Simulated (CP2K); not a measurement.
**LiBr (SMILES [Li][Br]) at HF/STO-3G**

What is the energy change on altering one bond length of LiBr at HF/STO-3G? 

Program for the calculation: CP2K 2026.2.

5 further runs of the same task are left out: 4 that didn't finish, 1 set aside as unsound or not needed.

**1. The structure to begin with**

LiBr has 2 atoms, charge 0, and is taken as a singlet. SMILES: `[Li][Br]`. The coordinates come from a PBE0-D4/def2-TZVP relaxation.

Bond lengths: Li1–Br2 2.172 Å.

**2. The energy at HF/STO-3G**

Contents of qs.inp:

```
&GLOBAL
    PROJECT_NAME qs
    RUN_TYPE ENERGY
    PRINT_LEVEL MEDIUM
&END GLOBAL

&FORCE_EVAL
    METHOD QS
    &DFT
        BASIS_SET_FILE_NAME ./sto_3g.basis
        POTENTIAL_FILE_NAME POTENTIAL
        CHARGE 0
        MULTIPLICITY 1
        &QS
            METHOD GAPW
            EPS_DEFAULT 1.0E-10
        &END QS
        &MGRID
            CUTOFF 280
            REL_CUTOFF 50
            NGRIDS 4
        &END MGRID
        ! cluster boundary conditions
        &POISSON
            PERIODIC NONE
            POISSON_SOLVER MULTIPOLE
        &END POISSON
        &SCF
            SCF_GUESS ATOMIC
            EPS_SCF 1.0E-07
            MAX_SCF 150
            ADDED_MOS 5
            &DIAGONALIZATION
                ALGORITHM STANDARD
            &END DIAGONALIZATION
            &MIXING
                METHOD DIRECT_P_MIXING
                ALPHA 0.4
            &END MIXING
        &END SCF
        ! exchange and correlation
        &XC
            &XC_FUNCTIONAL NONE
            &END XC_FUNCTIONAL
            ! exact exchange
            &HF
                FRACTION 1
                &SCREENING
                    EPS_SCHWARZ 1.0E-10
                    SCREEN_ON_INITIAL_P F
                &END SCREENING
                &INTERACTION_POTENTIAL
                    POTENTIAL_TYPE COULOMB
                &END INTERACTION_POTENTIAL
                &MEMORY
                    MAX_MEMORY 1050
                &END MEMORY
            &END HF
        &END XC
        &PRINT
            &MOMENTS
                PERIODIC F
                REFERENCE COM
                MAX_MOMENT 1
            &END MOMENTS
            &MO ON
                ENERGIES T
                OCCUPATION_NUMBERS T
                NDIGITS 6
                &EACH
                    QS_SCF 0
                &END EACH
                ADD_LAST NUMERIC
            &END MO
            &LOWDIN ON
            &END LOWDIN
            &HIRSHFELD OFF
            &END HIRSHFELD
        &END PRINT
    &END DFT
    &SUBSYS
        &CELL
            ABC [angstrom] 11.2 10 10.4
            PERIODIC NONE
        &END CELL
        &COORD
            Li    -0.910300     0.277700    -0.476100
            Br     0.939700    -0.337900     0.480100
        &END COORD
        &TOPOLOGY
            &CENTER_COORDINATES
            &END CENTER_COORDINATES
        &END TOPOLOGY
        &KIND Li
            BASIS_SET STO-3G
            POTENTIAL ALL
            LEBEDEV_GRID 194
            RADIAL_GRID 100
        &END KIND
        &KIND Br
            BASIS_SET STO-3G
            POTENTIAL ALL
            LEBEDEV_GRID 194
            RADIAL_GRID 100
        &END KIND
    &END SUBSYS
&END FORCE_EVAL
```

The run is started by

```console
$ OMP_NUM_THREADS=1 cp2k.psmp qs.inp > qs.out
```

Output:

```text
CP2K| version string:                                       CP2K version 2026.2
[...]
 GLOBAL| Method name                                                        CP2K
[...]
 GLOBAL| Run type                                                         ENERGY
[...]
 *** WARNING in qs_environment.F:2210 :: More added MOs requested than     ***
 *** available. The full set of unoccupied MOs will be used. Use           ***
 *** 'ADDED_MOS -1' to always use all available MOs and to get rid of this ***
[...]
 DFT| Spin restricted Kohn-Sham (RKS) calculation                            RKS
 DFT| Multiplicity                                                             1
[...]
 DFT| Charge                                                                   0
[...]
 QS| Method:                                                                GAPW
[...]
 QS| Density cutoff [a.u.]:                                                140.0
[...]
 QS| Relative density cutoff [a.u.]:                                        25.0
[...]
                             - Atoms:                                          2
[...]
                             - Spherical basis functions:                     23
[...]
 Number of electrons:                                                         38
[...]
     1 P_Mix/Diag. 0.40E+00    0.8     0.93682728     -2551.8695291951 -2.55E+03
[...]
    14 DIIS/Diag.  0.35E-07    0.3     0.00000002     -2552.0843799239  0.00E+00
  *** SCF run converged in    14 steps ***
[...]
  Overlap energy of the core charge distribution:               0.00000000375021
  Self energy of the core charge distribution:               -697.47937266091378
  Core Hamiltonian energy:                                  -2042.80038316578884
  Hartree energy:                                              49.35727152214637
  Exchange-correlation energy:                                  0.00000000000000
  Hartree-Fock Exchange energy:                               -92.50538619543229
[...]
                     Mulliken Population Analysis
 #  Atom  Element  Kind  Atomic population                           Net charge
       1     Li       1          2.885402                              0.114598
       2     Br       2         35.114598                             -0.114598
 # Total charge                             38.000000                  0.000000
[...]
  Dipole moment [Debye]
    X= -0.3970696E+01 Y=  0.1324286E+01 Z= -0.2055077E+01  Total=      4.6629926
 ENERGY| Total FORCE_EVAL ( QS ) energy [hartree]          -2552.084379923889173
[...]
```

Run time: 5.7 s. Hardware: 1 thread of Arm Neoverse V1, shared host; peak memory 0.59 GiB.

**3. The distorted shape, same level**

Contents of molecule.xyz:

```xyz
2

Li    -1.835319     0.585506    -0.954210
Br     0.939700    -0.337900     0.480100
```

Contents of qs.inp:

```
&GLOBAL
  PROJECT_NAME qs
  RUN_TYPE ENERGY
  PRINT_LEVEL MEDIUM
&END GLOBAL

&FORCE_EVAL
  METHOD QUICKSTEP
  &DFT
    BASIS_SET_FILE_NAME ./sto_3g.basis
    POTENTIAL_FILE_NAME POTENTIAL
    CHARGE 0
    MULTIPLICITY 1
    &QS
      METHOD GAPW
      EPS_DEFAULT 1.0E-10
    &END QS
    &MGRID
      CUTOFF 280
      REL_CUTOFF 50
      NGRIDS 4
    &END MGRID
    &POISSON
      PERIODIC NONE
      POISSON_SOLVER MULTIPOLE
    &END POISSON
    &SCF
      SCF_GUESS ATOMIC
      EPS_SCF 1.0E-07
      MAX_SCF 100
      ADDED_MOS 3
      &DIAGONALIZATION
        ALGORITHM STANDARD
      &END DIAGONALIZATION
      &MIXING
        METHOD DIRECT_P_MIXING
        ALPHA 0.4
      &END MIXING
    &END SCF
    &XC
      &XC_FUNCTIONAL NONE
      &END XC_FUNCTIONAL
      &HF
        FRACTION 1
        &SCREENING
          EPS_SCHWARZ 1.0E-10
          SCREEN_ON_INITIAL_P F
        &END SCREENING
        &INTERACTION_POTENTIAL
          POTENTIAL_TYPE COULOMB
        &END INTERACTION_POTENTIAL
        &MEMORY
          MAX_MEMORY 1050
        &END MEMORY
      &END HF
    &END XC
    &PRINT
      &MOMENTS
        PERIODIC F
        REFERENCE COM
        MAX_MOMENT 1
      &END MOMENTS
      &MO ON
        ENERGIES T
        OCCUPATION_NUMBERS T
        NDIGITS 6
        &EACH
          QS_SCF 0
        &END EACH
        ADD_LAST NUMERIC
      &END MO
      &LOWDIN ON
      &END LOWDIN
      &HIRSHFELD OFF
      &END HIRSHFELD
    &END PRINT
  &END DFT
  &SUBSYS
    &CELL
      ABC [angstrom] 12.2 10.3 10.8
      PERIODIC NONE
    &END CELL
    &TOPOLOGY
      COORD_FILE_NAME molecule.xyz
      COORD_FILE_FORMAT XYZ
      &CENTER_COORDINATES
      &END CENTER_COORDINATES
    &END TOPOLOGY
    &KIND Li
      BASIS_SET STO-3G
      POTENTIAL ALL
      LEBEDEV_GRID 194
      RADIAL_GRID 100
    &END KIND
    &KIND Br
      BASIS_SET STO-3G
      POTENTIAL ALL
      LEBEDEV_GRID 194
      RADIAL_GRID 100
    &END KIND
  &END SUBSYS
&END FORCE_EVAL
```

The run is started by

```console
$ OMP_NUM_THREADS=1 cp2k.psmp -i qs.inp > qs.out 2>&1
```

Output:

```text
CP2K| version string:                                       CP2K version 2026.2
[...]
 GLOBAL| Method name                                                        CP2K
[...]
 GLOBAL| Run type                                                         ENERGY
[...]
 DFT| Spin restricted Kohn-Sham (RKS) calculation                            RKS
 DFT| Multiplicity                                                             1
[...]
 DFT| Charge                                                                   0
[...]
 QS| Method:                                                                GAPW
[...]
 QS| Density cutoff [a.u.]:                                                140.0
[...]
 QS| Relative density cutoff [a.u.]:                                        25.0
[...]
                             - Atoms:                                          2
[...]
                             - Spherical basis functions:                     23
[...]
 Number of electrons:                                                         38
[...]
     1 P_Mix/Diag. 0.40E+00    0.8     0.99697823     -2551.7137183037 -2.55E+03
[...]
    17 DIIS/Diag.  0.12E-07    0.4     0.00000002     -2551.9672550122 -4.55E-13
  *** SCF run converged in    17 steps ***
[...]
  Overlap energy of the core charge distribution:               0.00000000000000
  Self energy of the core charge distribution:               -697.47937266091378
  Core Hamiltonian energy:                                  -2042.80587031558707
  Hartree energy:                                              49.23990882643560
  Exchange-correlation energy:                                  0.00000000000000
  Hartree-Fock Exchange energy:                               -92.51907023216972
[...]
                     Mulliken Population Analysis
 #  Atom  Element  Kind  Atomic population                           Net charge
       1     Li       1          2.712957                              0.287043
       2     Br       2         35.287043                             -0.287043
 # Total charge                             38.000000                 -0.000000
[...]
  Dipole moment [Debye]
    X= -0.7053502E+01 Y=  0.2357553E+01 Z= -0.3656697E+01  Total=      8.2874233
 ENERGY| Total FORCE_EVAL ( QS ) energy [hartree]          -2551.967255012224996
[...]
```

Wall time 7.8 s (1 thread of Arm Neoverse V1, shared host); peak memory 0.66 GiB.

**4. What came out**

At HF/STO-3G:

```
                                                           quantity           value
                                          first shape: total energy  -2552.08438 Eh
                                         first shape: dipole moment          4.66 D
                                           first shape: HOMO energy        -7.51 eV
                                           first shape: LUMO energy         2.01 eV
                                         first shape: HOMO–LUMO gap         9.51 eV
                                      distorted shape: total energy  -2551.96726 Eh
                                     distorted shape: dipole moment          8.29 D
                                       distorted shape: HOMO energy        -5.74 eV
                                       distorted shape: LUMO energy         0.89 eV
                                     distorted shape: HOMO–LUMO gap         6.63 eV
energy change with the Li1–Br2 bond stretched from 2.172 to 3.257 Å        3.187 eV
```

With the Li1–Br2 bond stretched from 2.172 to 3.257 Å the energy rises by 3.19 eV (73 kcal/mol). The first shape isn't relaxed at this level, so the change isn't measured from a minimum. The minimal basis adds a large error of its own.
